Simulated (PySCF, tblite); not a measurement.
**C4H11B2N: geometry, infrared bands and NMR shifts**

Aim: predict the infrared bands and NMR shifts of C4H11B2N (`BNB(C)CC=C`).

Programs: tblite 0.8.0 and PySCF 2.14.0, with density-fitted response routines of our own. Each step states its level of theory. These are calculated values for one molecule in the gas phase, unless marked as measured. Atoms are numbered from 0 throughout.

**1. The starting structure**

18 atoms, charge 0, multiplicity 1; geometry from: force field or distance geometry start.

Bonds of the start (Å): B0–N1 1.47, N1–B2 1.51, B2–C3 1.58, B2–C4 1.58, C4–C5 1.47, C5–C6 1.36, B0–H7 1.21, B0–H8 1.20, N1–H9 1.01, C3–H10 1.09, C3–H11 1.11, C3–H12 1.11, C4–H13 1.13, C4–H14 1.11, C5–H15 1.09, C6–H16 1.09, C6–H17 1.09.

**2. Geometry optimisation with GFN2-xTB**

The job: settings as JSON, then the geometry in Å.

```
{"job": {"kind": "relax", "xc": "GFN2-xTB", "basis": "xTB"}, "charge": 0, "multiplicity": 1}
B     -2.632000     0.997700     0.536200
N     -1.623500     0.976500    -0.533100
B     -0.475700     0.012500    -0.368600
C     -0.860200    -1.493100    -0.086300
C      0.870800     0.657900     0.143200
C      1.842700    -0.310200     0.675900
C      3.041700    -0.360900     0.046300
H     -2.694000     1.961100     1.263500
H     -3.664800     0.381200     0.481600
H     -1.507400     1.780400    -1.128900
H     -0.003700    -2.170400    -0.031600
H     -1.466100    -1.531200     0.843000
H     -1.506100    -1.836500    -0.918700
H      1.330700     1.176700    -0.755200
H      0.698100     1.444000     0.913500
H      1.658800    -0.955400     1.537900
H      3.158200     0.322900    -0.795100
H      3.823600    -1.046900     0.370500
```

Command:

```console
$ OMP_NUM_THREADS=1 python probes_run.py task.json out
```

This one command runs all jobs of the session in turn.

The log of the run:

```text
step      E/eV     max force
  0    -530.93556    2.810
  1    -531.20364    2.146
  2    -531.39260    1.437
  3    -531.54885    0.917
  4    -531.66971    0.905
  5    -531.73837    0.758
  6    -531.82262    0.880
  7    -531.89874    0.844
  8    -531.97572    0.795
  9    -532.03321    0.775
 10    -532.09444    0.826
 11    -532.16022    0.990
 12    -532.21947    0.730
 13    -532.25693    0.527
 14    -532.28596    0.481
 15    -532.31903    0.521
 16    -532.34885    0.587
 17    -532.37378    0.406
 18    -532.39597    0.328
 19    -532.41801    0.346
 20    -532.43978    0.470
 21    -532.45940    0.465
 22    -532.47935    0.325
 23    -532.50343    0.407
 24    -532.53165    0.431
 25    -532.54677    0.769
 26    -532.57099    0.320
 27    -532.58329    0.254
 28    -532.59613    0.214
 29    -532.60737    0.249
 30    -532.61529    0.204
 31    -532.61925    0.147
 32    -532.62200    0.132
 33    -532.62540    0.142
 34    -532.62914    0.147
 35    -532.63249    0.134
 36    -532.63500    0.115
 37    -532.63702    0.101
 38    -532.63893    0.106
 39    -532.64109    0.122
 40    -532.64314    0.095
 41    -532.64484    0.087
 42    -532.64620    0.081
 43    -532.64759    0.091
 44    -532.64923    0.097
 45    -532.65107    0.105
 46    -532.65292    0.111
 47    -532.65486    0.113
 48    -532.65730    0.142
 49    -532.66055    0.163
 50    -532.66406    0.149
 51    -532.66701    0.154
 52    -532.66949    0.127
 53    -532.67225    0.160
 54    -532.67559    0.145
 55    -532.67877    0.120
 56    -532.68109    0.116
 57    -532.68272    0.153
 58    -532.68462    0.123
 59    -532.68661    0.096
 60    -532.68796    0.081
 61    -532.68893    0.082
 62    -532.68960    0.076
 63    -532.69057    0.054
 64    -532.69120    0.043
 65    -532.69159    0.053
 66    -532.69196    0.064
 67    -532.69243    0.062
 68    -532.69296    0.049
 69    -532.69347    0.049
 70    -532.69391    0.058
 71    -532.69432    0.060
 72    -532.69473    0.051
 73    -532.69517    0.056
 74    -532.69563    0.060
 75    -532.69617    0.062
 76    -532.69678    0.050
 77    -532.69736    0.048
 78    -532.69786    0.049
 79    -532.69842    0.062
 80    -532.69891    0.056
 81    -532.69936    0.051
 82    -532.69980    0.059
 83    -532.70038    0.062
 84    -532.70120    0.057
 85    -532.70218    0.069
 86    -532.70307    0.075
 87    -532.70373    0.051
 88    -532.70403    0.060
 89    -532.70425    0.040
 90    -532.70446    0.034
 91    -532.70495    0.036
 92    -532.70518    0.027
 93    -532.70543    0.030
 94    -532.70552    0.024
 95    -532.70560    0.023
 96    -532.70571    0.024
 97    -532.70583    0.026
 98    -532.70595    0.032
 99    -532.70607    0.034
100    -532.70624    0.033
101    -532.70647    0.036
102    -532.70671    0.041
103    -532.70689    0.034
104    -532.70703    0.028
105    -532.70720    0.032
106    -532.70742    0.044
107    -532.70768    0.041
108    -532.70785    0.030
109    -532.70795    0.018
110    -532.70800    0.016
111    -532.70803    0.013
112    -532.70805    0.012
113    -532.70807    0.012
114    -532.70810    0.011
115    -532.70813    0.011
116    -532.70815    0.012
117    -532.70818    0.013
118    -532.70821    0.015
119    -532.70826    0.019
120    -532.70831    0.017
121    -532.70835    0.012
122    -532.70837    0.012
123    -532.70839    0.013
124    -532.70841    0.010
125    -532.70842    0.007
```

The steps of the relaxation: (not every step is listed)

```tsv
step	energy from step 0 (eV)	largest force (eV/Å)
0	0.0000	2.8099
1	-0.2681	2.1461
2	-0.4570	1.4368
3	-0.6133	0.9173
4	-0.7341	0.9047
5	-0.8028	0.7575
6	-0.8871	0.8801
7	-0.9632	0.8442
8	-1.0402	0.7946
19	-1.4824	0.3456
30	-1.6797	0.2044
41	-1.7093	0.0866
52	-1.7339	0.1270
63	-1.7550	0.0542
74	-1.7601	0.0596
85	-1.7666	0.0688
96	-1.7701	0.0239
107	-1.7721	0.0411
118	-1.7726	0.0146
120	-1.7727	0.0174
121	-1.7728	0.0115
122	-1.7728	0.0116
123	-1.7728	0.0125
124	-1.7728	0.0103
125	-1.7729	0.0072
```

Distances of close pairs at the start and the end, largest changes first:

```tsv
bond	before (Å)	after (Å)	change (Å)
N1–B2	1.508	1.423	-0.084
B0–N1	1.470	1.405	-0.065
C4–H13	1.135	1.095	-0.040
B0–H7	1.209	1.173	-0.036
B0–H8	1.204	1.168	-0.036
C5–C6	1.355	1.321	-0.035
B2–C4	1.578	1.601	+0.022
C4–C5	1.472	1.493	+0.022
```

The final coordinates are the input of the step that follows.

**3. Vibrational analysis with GFN2-xTB**

The job: settings as JSON, then the geometry in Å.

```
{"job": {"kind": "ir", "xc": "GFN2-xTB", "basis": "xTB"}, "charge": 0, "multiplicity": 1}
B     -2.973514     0.959591     0.076695
N     -1.581685     1.146647     0.127188
B     -0.517985     0.200771     0.130955
C     -0.787305    -1.351478     0.025918
C      0.968982     0.784744     0.230122
C      2.013181    -0.206232     0.627184
C      2.949709    -0.681070    -0.173635
H     -3.673902     1.900127     0.098347
H     -3.416848    -0.119742     0.019521
H     -1.280187     2.111797     0.185429
H      0.109168    -1.915342    -0.220265
H     -1.151341    -1.731786     0.979627
H     -1.551374    -1.590679    -0.708655
H      1.230204     1.199424    -0.749136
H      0.995389     1.620600     0.937103
H      1.953727    -0.551549     1.651900
H      3.032905    -0.360657    -1.199947
H      3.672116    -1.408849     0.155711
```

The log of the run:

```text
mode    cm-1     km/mol
  1      10.9      0.98
  2      34.5      0.47
  3      71.1      0.45
  4     119.9      1.75
  5     173.1      1.02
  6     248.9      0.89
  7     269.4      1.24
  8     329.5      1.17
  9     370.9      0.77
 10     423.0      4.56
 11     443.8      1.72
 12     614.7      3.26
 13     693.4      4.61
 14     744.9      2.15
 15     843.5     38.80
 16     861.6     68.26
 17     864.0     11.46
 18     871.3    205.17
 19     888.2     18.32
 20     938.0      5.17
 21     956.3     12.84
 22    1024.9     14.42
 23    1052.7     20.08
 24    1101.4     73.27
 25    1129.9     82.39
 26    1193.1     10.82
 27    1218.4     58.93
 28    1263.8     28.00
 29    1294.5     11.80
 30    1307.2    109.95
 31    1387.3    133.75
 32    1395.9    544.06
 33    1417.6      0.15
 34    1457.3      4.05
 35    1489.0      0.78
 36    1493.7      3.74
 37    1716.7     27.32
 38    2612.8    190.35
 39    2666.5    141.05
 40    2930.5     52.68
 41    2948.3     33.27
 42    3010.8     22.58
 43    3040.7     29.85
 44    3046.2     14.02
 45    3047.6     55.40
 46    3092.1     31.61
 47    3117.2     69.69
 48    3396.1      5.54
```

Which atoms move in the most intense modes:

```tsv
cm⁻¹	km/mol	atoms
871	205.2	B2 20 %, H11 18 %
1101	73.3	B2 30 %, H14 20 %, H7 10 %
1130	82.4	B2 31 %, H8 23 %, N1 10 %
1307	110.0	H9 25 %, B2 22 %, H15 18 %
1387	133.8	H11 26 %, H12 25 %, H10 18 %, C3 16 %
1396	544.1	N1 38 %, H9 18 %, B0 14 %
2613	190.3	H7 87 %
2666	141.1	H8 85 %
```

**4. Shielding tensors: PBE0/pcSseg-1**

The job, as its differences from that of step 3:

```diff
@@ -1,2 +1,2 @@
-{"job": {"kind": "ir", "xc": "GFN2-xTB", "basis": "xTB"}, "charge": 0, "multiplicity": 1}
+{"job": {"kind": "nmr", "xc": "PBE0", "basis": "pcSseg-1"}, "charge": 0, "multiplicity": 1}
 B     -2.973514     0.959591     0.076695
```

Method: GIAO PBE0/pcSseg-1 NMR shielding, non-relativistic, gas phase.

The log of the run:

```text
coarse grid: 14400 points
cycle   1  E = -263.0743445226  dE =  5.785e-01  |g| = 5.191e-01  |ddm| = 3.564e+00
cycle   2  E = -263.0681575400  dE =  6.187e-03  |g| = 5.611e-01  |ddm| = 8.872e-01
cycle   3  E = -263.1449759017  dE = -7.682e-02  |g| = 6.179e-02  |ddm| = 4.670e-01
cycle   4  E = -263.1456686731  dE = -6.928e-04  |g| = 2.992e-02  |ddm| = 5.880e-02
cycle   5  E = -263.1458622202  dE = -1.935e-04  |g| = 5.016e-03  |ddm| = 2.130e-02
cycle   6  E = -263.1458684076  dE = -6.187e-06  |g| = 1.703e-03  |ddm| = 5.636e-03
final grid: 137336 points
cycle   7  E = -263.1818909999  dE = -4.698e-05  |g| = 9.259e-03  |ddm| = 3.107e-02
cycle   8  E = -263.1818849092  dE =  6.091e-06  |g| = 1.077e-02  |ddm| = 1.486e-02
cycle   9  E = -263.1819119940  dE = -2.708e-05  |g| = 1.275e-03  |ddm| = 7.704e-03
cycle  10  E = -263.1819123635  dE = -3.695e-07  |g| = 2.417e-04  |ddm| = 1.007e-03
cycle  11  E = -263.1819123760  dE = -1.249e-08  |g| = 9.163e-05  |ddm| = 2.683e-04
cycle  12  E = -263.1819123779  dE = -1.909e-09  |g| = 3.324e-05  |ddm| = 8.768e-05
cycle  13  E = -263.1819123782  dE = -2.722e-10  |g| = 7.132e-06  |ddm| = 3.184e-05
converged SCF energy = -263.1819123782

GIAO shielding tensors (ppm)
atom      isotropic    diamagn.    paramagn.     s11        s22        s33       span
  0 B       53.547     194.450    -140.904     11.672     25.699    123.269    111.597
  1 N       79.696     321.778    -242.082    -77.653     90.260    226.480    304.133
  2 B       41.860     191.774    -149.914    -19.050     36.275    108.355    127.405
  3 C      184.203     254.474     -70.271    170.278    186.774    195.558     25.280
  4 C      149.508     254.244    -104.736    132.576    147.199    168.748     36.172
  5 C       39.390     256.842    -217.453    -86.401     40.379    164.192    250.593
  6 C       66.222     253.961    -187.739    -45.383     88.817    155.233    200.615
  7 H       26.334      28.769      -2.435     24.820     26.689     27.493      2.673
  8 H       26.134      30.866      -4.732     23.029     26.045     29.328      6.299
  9 H       24.650      32.154      -7.504     21.092     25.397     27.461      6.369
 10 H       30.562      33.374      -2.813     25.540     30.327     35.819     10.279
 11 H       31.427      31.447      -0.020     27.328     29.009     37.944     10.616
 12 H       30.937      32.138      -1.201     26.302     29.158     37.351     11.048
 13 H       29.769      33.614      -3.844     26.016     30.290     33.002      6.986
 14 H       29.760      32.480      -2.720     25.607     29.651     34.021      8.414
 15 H       25.468      32.006      -6.538     23.128     25.386     27.891      4.763
 16 H       26.411      32.018      -5.607     22.896     25.959     30.378      7.482
 17 H       26.360      28.842      -2.482     23.229     25.695     30.157      6.928
```

It took 86 s on 1 thread of Intel Xeon at 2.50GHz, shared host; peak memory 0.78 GiB.

Shifts follow as δ = σ(reference) − σ, with reference shieldings (ppm) from runs at the same level and on the same kind of geometry: 1H TMS 31.72, 13C TMS 186.9, 15N NH3 267.7, 11B BF3·OEt2 100.1. The references are single molecules in the gas phase, so shifts against H2O, NH3, PH3, H3PO4 or CFCl3 are not on the usual liquid scales and can be off by tens of ppm. Atoms listed in one row are averaged.

```tsv
atoms	environment	σ (ppm)	δ (ppm)	δ scaled to CDCl3
C5	alkene CH	39.4	147.5	142.1
C6	terminal =CH2 carbon	66.2	120.7	115.9
C4	allylic sp3 CH2 bonded to B	149.5	37.4	34.6
C3	methyl carbon bonded to B	184.2	2.7	0.7
H9	hydrogen on a nitrogen bonded to 2 B	24.65	7.07	–
H15	hydrogen on an alkene CH	25.47	6.25	6.00
H7, H8	hydrogen on a boron bonded to N	26.23	5.48	–
H17	hydrogen on a terminal =CH2 carbon	26.36	5.36	5.16
H16	hydrogen on a terminal =CH2 carbon	26.41	5.31	5.11
H13, H14	hydrogen on an allylic sp3 CH2 bonded to B	29.76	1.95	1.95
H10, H11, H12	hydrogen on a methyl carbon bonded to B	30.98	0.74	0.80
B2	boron bonded to 2 C, N	41.9	58.2	–
B0	boron bonded to N, 2 H	53.5	46.5	–
N1	nitrogen bonded to 2 B, H	79.7	188.0	–
```

The scaled column applies a straight-line fit of computed shieldings to shifts measured in CDCl3 (root-mean-square error 0.16 ppm for H, 1.9 ppm for C).

The run also stored atomic charges by several schemes (e):

```tsv
atoms	Mulliken	IAO	Hirshfeld	ESP fit
B0	0.14	0.04	0.14	0.38
N1	-0.49	-0.42	-0.21	-0.70
B2	0.52	0.36	0.22	0.72
C3	-0.52	-0.58	-0.20	-0.66
C4	-0.41	-0.42	-0.14	-0.44
C5	-0.25	-0.11	-0.03	0.07
C6	-0.16	-0.34	-0.11	-0.57
```

Mayer bond orders: B0–N1 1.26, N1–B2 1.15, B2–C3 1.06, B2–C4 0.93, C4–C5 1.05, C5–C6 1.99.

Orbitals, density, ELF and potential are computed afterwards from the orbital file.

Frontier orbitals at PBE0/pcSseg-1, with the share of their density that lies nearest to each atom:

```tsv
orbital	energy (eV)	lies on
HOMO	-7.19	C6 36 %; C5 28 %; C4 6 %
LUMO	-1.01	B0 33 %; B2 26 %; H7, H8 about 10 % each
```

ELF in a plane through or near 11 of the atoms.

Ten even steps from ' ' (0.00) to '@' (1.00):
```
                                                        
                                                        
                                                        
                                  ..                    
                      ..::::    ==%%**      ..          
                      ::====..  %%@@@@..  ++%%**..      
          ..====--..::++**++....%%@@%%....@@@@@@%%      
          ::++****--++++--++++::****##==++@@@@@@@@::    
          --++##%%**##**..%%%%++%%++**##::@@@@@@@@..    
        ==####::**##**##**@@--..%%##%%--@@**@@%%++      
      ==@@@@@@--**@@**::..==--..==::::++++%%==..        
      ==@@@@@@##**%%++    ++@@@@++  ::@@@@@@%%..        
      ..@@@@@@++++**    **##::++++....@@@@@@@@::        
        ::**==..::::  **@@@@==::**--  **@@@@@@..        
                    ..@@@@@@++**##++    ==**--          
                    ..%%@@**----==::                    
                      ..--..  ....                      
                                                        
                                                        
                                                        
```
The map spans 13.2 Å across and 9.1 Å up, centred on the molecule. Atoms in the plane (x, y in Å): B0 (3.1, 0.2), N1 (1.8, 0.7), B2 (0.6, 0.1), C3 (0.4, -1.5), C4 (-0.8, 1.0), C6 (-3.0, 0.0), H7 (4.0, 1.0), H8 (3.3, -0.9), H9 (1.7, 1.7), H10 (-0.6, -1.8), H17 (-3.9, -0.5).

On the surface of density 0.002 e/bohr³ the electrostatic potential runs from -0.74 V near C6 to 1.58 V near H9.

**5. What came out**

```
                                                              quantity                                         value
                             strongest single infrared mode (GFN2-xTB)                         1396 cm⁻¹, 544 km/mol
                                          zero-point energy (GFN2-xTB)                                 92.4 kcal/mol
                                13C shifts against TMS (PBE0/pcSseg-1)                   147.5, 120.7, 37.4, 2.7 ppm
1H shifts against TMS (PBE0/pcSseg-1, means over atoms taken as alike)  7.07, 6.25, 5.48, 5.36, 5.31, 1.95, 0.74 ppm
                           11B shifts against BF3·OEt2 (PBE0/pcSseg-1)                                58.2, 46.5 ppm
                                15N shifts against NH3 (PBE0/pcSseg-1)                                     188.0 ppm
                                 surface potential, least and greatest                            -0.74 V and 1.58 V
```

What this shows: The optimisation took 125 steps and gained 1.773 eV; among the close pairs (by a distance rule), N1–B2 changed most, from 1.508 to 1.423 Å. All 48 modes are real, so the xTB geometry is a minimum. The strongest single mode, at 1396 cm⁻¹, has its largest shares on N1, H9 and B0 (the list is cut at 3 atoms). Unscaled tight-binding wavenumbers are off by several per cent, some by more. Its intensities can rank the bands wrongly. The most deshielded carbon is C5 (alkene CH), at 147.5 ppm: an sp2 carbon of a C=C bond. At PBE0/pcSseg-1: The largest span, 304 ppm, is at N1, where the paramagnetic term is -242 ppm. By nearest atom (PBE0/pcSseg-1), the HOMO sits on C6 36 %; C5 28 % and the LUMO on B0 33 %; B2 26 %.
